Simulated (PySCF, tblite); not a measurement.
# C₁₀H₈F₄NNb, a small molecule taken as a stand-in for a surface group (graphene edge): infrared bands, NMR shifts and electronic excitations, part 2 of 2

tblite 0.8.0 and PySCF 2.14.0. Atoms count from 0, parts from 1. The steps go on from the part before.

## (5) Ultraviolet spectrum: wB97X-D/def2-SVP

What the job is given:

```
{"job": {"kind": "uv", "xc": "wB97X-D", "basis": "def2-SVP", "nstates": 6, "ntriplets": 2, "ip": false}, "charge": 0, "multiplicity": 1}
C     -1.073047    -0.521455    -2.884612
C      0.256983    -0.157287    -2.621713
C      0.714935    -0.084223    -1.334726
C     -0.142732    -0.365375    -0.247624
C     -1.473875    -0.788380    -0.516105
C     -1.912964    -0.842867    -1.856566
C     -2.321691    -1.145293     0.553092
C     -1.871966    -1.102034     1.843332
C     -0.571297    -0.667413     2.125605
C      0.280147    -0.278473     1.113847
N      1.560274     0.216743     1.427980
Nb     2.343616     1.962990     0.966621
F      0.828508     2.503330     0.185132
F      3.259319     2.093230    -0.649193
F      3.845958     1.361782     1.768710
F      2.024337     3.115822     2.376775
H     -1.419700    -0.561175    -3.906249
H      0.920342     0.059479    -3.445182
H      1.761451     0.162745    -1.146367
H     -2.930585    -1.147525    -2.052421
H     -3.331347    -1.457643     0.332665
H     -2.518556    -1.386597     2.659168
H     -0.232923    -0.610081     3.152180
H      2.004813    -0.360302     2.155650
```

Method: TDDFT wB97X-D/def2-SVP, vertical, gas phase, core orbitals frozen in the response.

What it wrote:

```text
coarse grid: 106072 points
cycle   1  E = -887.0886278340  dE =  4.723e+00  |g| = 4.874e+00  |ddm| = 7.562e+00
cycle   2  E = -533.3704832853  dE =  3.537e+02  |g| = 1.952e+01  |ddm| = 1.791e+02
cycle   3  E = -887.7974195808  dE = -3.544e+02  |g| = 5.272e+00  |ddm| = 1.784e+02
cycle   4  E = -896.1251774638  dE = -8.328e+00  |g| = 9.510e-01  |ddm| = 6.384e+00
cycle   5  E = -896.1848990198  dE = -5.972e-02  |g| = 9.878e-01  |ddm| = 1.912e+00
cycle   6  E = -896.3800987658  dE = -1.952e-01  |g| = 1.406e-01  |ddm| = 9.519e-01
cycle   7  E = -896.3838831458  dE = -3.784e-03  |g| = 9.220e-02  |ddm| = 2.078e-01
cycle   8  E = -896.3862530662  dE = -2.370e-03  |g| = 2.699e-02  |ddm| = 1.195e-01
cycle   9  E = -896.3865071016  dE = -2.540e-04  |g| = 9.031e-03  |ddm| = 4.972e-02
cycle  10  E = -896.3865341865  dE = -2.708e-05  |g| = 4.234e-03  |ddm| = 1.397e-02
cycle  11  E = -896.3865397169  dE = -5.530e-06  |g| = 1.711e-03  |ddm| = 6.165e-03
final grid: 226872 points
cycle  12  E = -896.3789083845  dE = -1.512e-05  |g| = 2.232e-03  |ddm| = 1.795e-02
cycle  13  E = -896.3789083195  dE =  6.496e-08  |g| = 2.854e-03  |ddm| = 4.292e-03
cycle  14  E = -896.3789097787  dE = -1.459e-06  |g| = 3.104e-04  |ddm| = 2.122e-03
cycle  15  E = -896.3789098346  dE = -5.588e-08  |g| = 1.975e-04  |ddm| = 7.762e-04
cycle  16  E = -896.3789098582  dE = -2.362e-08  |g| = 8.323e-05  |ddm| = 4.810e-04
cycle  17  E = -896.3789098623  dE = -4.080e-09  |g| = 3.088e-05  |ddm| = 1.962e-04
cycle  18  E = -896.3789098632  dE = -9.181e-10  |g| = 9.563e-06  |ddm| = 1.250e-04
converged SCF energy = -896.3789098632

Static polarisability (au): isotropic 146.408, principal 79.819 176.952 182.453

Singlet excitations
state   eV       nm        f      main configurations
  1   3.2092    386.3   0.00009   H->L 0.82, H-2->L 0.12
  2   4.0661    304.9   0.00205   H->L+1 0.83, H-2->L+1 0.11
  3   4.3643    284.1   0.21575   H->L+2 0.91
  4   4.5822    270.6   0.00812   H->L+5 0.34, H->L+3 0.30, H-1->L+2 0.21
  5   4.6581    266.2   0.00284   H->L+3 0.58, H->L+5 0.17, H-1->L+2 0.08
  6   4.7468    261.2   0.00061   H-2->L 0.57, H->L 0.16, H-3->L 0.15

Triplet excitations (Tamm-Dancoff, eV): 2.9821 3.1437
```

Wall time 2.6 min (1 thread of AMD EPYC 9R45, shared host); peak memory 1.6 GiB.

Frontier orbitals and where they lie:

| orbital | eV | atoms |
| --- | --- | --- |
| HOMO−3 | -10.98 | N10 28 %, C6 15 %, C7 11 % |
| HOMO−2 | -9.82 | N10 19 %, C5 18 %, C2 16 % |
| HOMO−1 | -9.06 | C3 18 %, C4 18 %, C0 16 % |
| HOMO | -7.95 | C6 18 %, C9 15 %, C5 12 % |
| LUMO | -0.98 | Nb11 78 %, F12 8 %, F14 7 % |
| LUMO+1 | -0.23 | Nb11 78 %, F12 6 %, F14 6 % |
| LUMO+2 | -0.03 | Nb11 37 %, C6 11 %, C9 11 % |

With each of the 6 states as a Gaussian band of 0.4 eV half-width at 1/e, the curve within the window shown has maxima at 284 nm (ε 9,100) L/(mol cm). Beyond the last state computed it falls off for lack of states. The curve at chosen wavelengths:

(nm, ε (L/mol/cm)): (246, 620), (255, 2092), (264, 4723), (273, 7561), (283, 9095), (292, 8339), (301, 6273), (310, 4007), (319, 2238), (328, 1121), (338, 471), (347, 201), (356, 83), (365, 34), (374, 15), (383, 8), (393, 5), (402, 4), (411, 3), (420, 2), (429, 2), (438, 2), (448, 1), (457, 1), (466, 1), (475, 0)

Ground-state properties from the same run:

| property | computed |
| --- | --- |
| dipole moment (D) | 2.22 |
| polarisability (Å³) | 21.70 |
| HOMO–LUMO gap (eV) | 6.96 |
| −ε(HOMO) (eV) | 7.95 |

## (6) Shielding tensors: mPW1PW91/def2-SVP

Settings changed since step 5:

```diff
@@ -1,2 +1,2 @@
-{"job": {"kind": "uv", "xc": "wB97X-D", "basis": "def2-SVP", "nstates": 6, "ntriplets": 2, "ip": false}, "charge": 0, "multiplicity": 1}
+{"job": {"kind": "nmr", "xc": "mPW1PW91", "basis": "def2-SVP", "pop": false, "scf": {"aux": "def2-universal-jkfit"}}, "charge": 0, "multiplicity": 1}
 C     -1.073047    -0.521455    -2.884612
```

With the program's defaults for keys left out, this is: GIAO mPW1PW91/def2-SVP NMR shielding, scalar relativity only through core potentials, gas phase.

What it wrote:

```text
final grid: 226872 points
cycle   1  E = -884.4114381784  dE =  7.134e+00  |g| = 5.480e+00  |ddm| = 7.755e+00
cycle   2  E = -490.2919251942  dE =  3.941e+02  |g| = 2.027e+01  |ddm| = 1.833e+02
cycle   3  E = -869.2195482720  dE = -3.789e+02  |g| = 8.059e+00  |ddm| = 1.817e+02
cycle   4  E = -896.1544901069  dE = -2.693e+01  |g| = 1.113e+00  |ddm| = 1.012e+01
cycle   5  E = -895.1891337144  dE =  9.654e-01  |g| = 2.493e+00  |ddm| = 3.111e+00
cycle   6  E = -896.4520697824  dE = -1.263e+00  |g| = 2.579e-01  |ddm| = 2.020e+00
cycle   7  E = -896.4579330241  dE = -5.863e-03  |g| = 2.285e-01  |ddm| = 4.639e-01
cycle   8  E = -896.4684016434  dE = -1.047e-02  |g| = 3.806e-02  |ddm| = 2.062e-01
cycle   9  E = -896.4687159028  dE = -3.143e-04  |g| = 1.439e-02  |ddm| = 4.986e-02
cycle  10  E = -896.4687626512  dE = -4.675e-05  |g| = 9.849e-03  |ddm| = 2.749e-02
cycle  11  E = -896.4687824541  dE = -1.980e-05  |g| = 2.907e-03  |ddm| = 1.085e-02
cycle  12  E = -896.4687841044  dE = -1.650e-06  |g| = 1.245e-03  |ddm| = 3.649e-03
cycle  13  E = -896.4687844496  dE = -3.452e-07  |g| = 3.590e-04  |ddm| = 1.517e-03
cycle  14  E = -896.4687844841  dE = -3.444e-08  |g| = 1.811e-04  |ddm| = 6.448e-04
cycle  15  E = -896.4687844945  dE = -1.041e-08  |g| = 5.296e-05  |ddm| = 2.989e-04
cycle  16  E = -896.4687844960  dE = -1.559e-09  |g| = 3.638e-05  |ddm| = 1.634e-04
cycle  17  E = -896.4687844965  dE = -4.111e-10  |g| = 1.174e-05  |ddm| = 6.779e-05
converged SCF energy = -896.4687844965

GIAO shielding tensors (ppm)
atom      isotropic    diamagn.    paramagn.     s11        s22        s33       span
  0 C       70.487     250.405    -179.917    -30.344     53.298    188.507    218.851
  1 C       70.513     251.213    -180.700    -29.487     52.508    188.518    218.005
  2 C       71.018     258.765    -187.747    -25.391     52.694    185.751    211.141
  3 C       68.100     259.249    -191.148     -2.595      9.567    197.328    199.922
  4 C       62.794     255.349    -192.554     -8.426     -4.516    201.326    209.753
  5 C       67.990     247.805    -179.814    -25.944     56.618    173.298    199.242
  6 C       70.127     248.723    -178.596    -21.519     58.900    172.999    194.518
  7 C       72.471     251.279    -178.808    -27.341     57.670    187.084    214.424
  8 C       81.710     250.334    -168.625      5.862     65.525    173.742    167.880
  9 C       49.406     258.753    -209.347    -36.045     40.991    143.270    179.315
 10 N       45.317     323.135    -277.818   -187.553    130.889    192.616    380.169
 11 Nb         nan         nan         nan        nan        nan        nan        nan
 12 F      -12.756     477.508    -490.264   -272.350    -95.640    329.721    602.071
 13 F       49.689     474.628    -424.939   -100.068    -39.383    288.518    388.586
 14 F       16.318     472.443    -456.125   -214.518    -78.625    342.098    556.616
 15 F       50.498     474.086    -423.588    -96.897    -56.519    304.910    401.806
 16 H       24.182      28.674      -4.492     20.008     24.896     27.641      7.633
 17 H       24.078      31.146      -7.068     19.661     24.501     28.071      8.410
 18 H       23.029      36.984     -13.954     17.879     23.556     27.653      9.774
 19 H       23.871      31.283      -7.412     18.948     24.133     28.532      9.585
 20 H       24.102      31.884      -7.782     19.219     24.534     28.553      9.333
 21 H       24.363      29.312      -4.949     20.021     25.365     27.701      7.680
 22 H       24.846      32.939      -8.093     19.981     25.187     29.369      9.387
 23 H       22.673      30.900      -8.227     19.533     21.001     27.486      7.952
```

It took 1.9 min on 1 thread of AMD EPYC 9R45, shared host; peak memory 1.5 GiB.

In short: δ C9 146.1, C4 132.7, C5 127.5, C3 127.4, H23 9.18, H18 8.82 ppm.

## (7) Side by side: NMR shifts

Shifts (ppm) of some atoms, chosen among heavy atoms and hydrogens apart, with basis size and wall time:

| run | C9 | C0 | H23 | H21 | N10 | F15 | F13 | functions | time |
| --- | --- | --- | --- | --- | --- | --- | --- | --- | --- |
| PBE0/def2-SVP+pcSseg-1 | 155.0 | 132.7 | 9.54 | 7.80 | 241.8 | 146.3 | 146.1 | 326 | 2.5 min |
| mPW1PW91/def2-SVP | 146.1 | 125.0 | 9.18 | 7.49 | 225.3 | 159.1 | 159.9 | 281 | 1.9 min |

## (8) Results

The summary covers parts 1 to 2.

```
                                         quantity                                                                     value
        strongest single infrared mode (GFN2-xTB)                                                                  421 cm⁻¹
  13C shifts against TMS (PBE0/def2-SVP+pcSseg-1)  155.0, 138.8, 134.4, 133.1, 132.7, 132.5, 132.3, 130.9, 130.2, 120.4 ppm
   1H shifts against TMS (PBE0/def2-SVP+pcSseg-1)                        9.54, 9.09, 8.21, 8.08, 8.01, 7.96, 7.80, 7.27 ppm
  15N shifts against NH3 (PBE0/def2-SVP+pcSseg-1)                                                                 241.8 ppm
19F shifts against CFCl3 (PBE0/def2-SVP+pcSseg-1)                                            223.1, 185.6, 146.3, 146.1 ppm
                lowest singlet (wB97X-D/def2-SVP)                                               3.21 eV (386 nm), f = 0.000
         brightest single state of those computed                                               state 3, 4.36 eV, f = 0.216
                                   lowest triplet                                                                   2.98 eV
                        range of the shift of N10                                                        225.3 to 241.8 ppm
```

No mode is imaginary at GFN2-xTB; the softest lies at 28 cm⁻¹. At PBE0/def2-SVP+pcSseg-1: The largest span, 648 ppm, is at F12, where the paramagnetic term is -528 ppm. NICS(1)zz of -29 ppm above the planar ring from C0 marks a diatropic (aromatic) ring current. NICS(1)zz of -28 ppm above the planar ring from C3 marks a diatropic (aromatic) ring current. The lowest singlet, at 3.21 eV, is HOMO→LUMO 0.82, HOMO−2→LUMO 0.12 and is dark; of the 6 states computed, the strongest absorption comes from state 3 at 4.36 eV. The lowest triplet lies 0.23 eV below the lowest singlet (triplets in Tamm-Dancoff, singlets in full TDDFT). Across the 2 runs the shift of N10 moves most, between 225.3 (mPW1PW91/def2-SVP) and 241.8 ppm (PBE0/def2-SVP+pcSseg-1). Tight-binding geometries are rough for metal atoms; that holds for every run here that uses one unrelaxed. Spin-orbit coupling is left out, which matters for shieldings and couplings at and beside the heavy atoms. A capped cluster stands for the solid here, so long-range fields and strain are missing, and bands or shifts of the capping hydrogens have no counterpart in it.
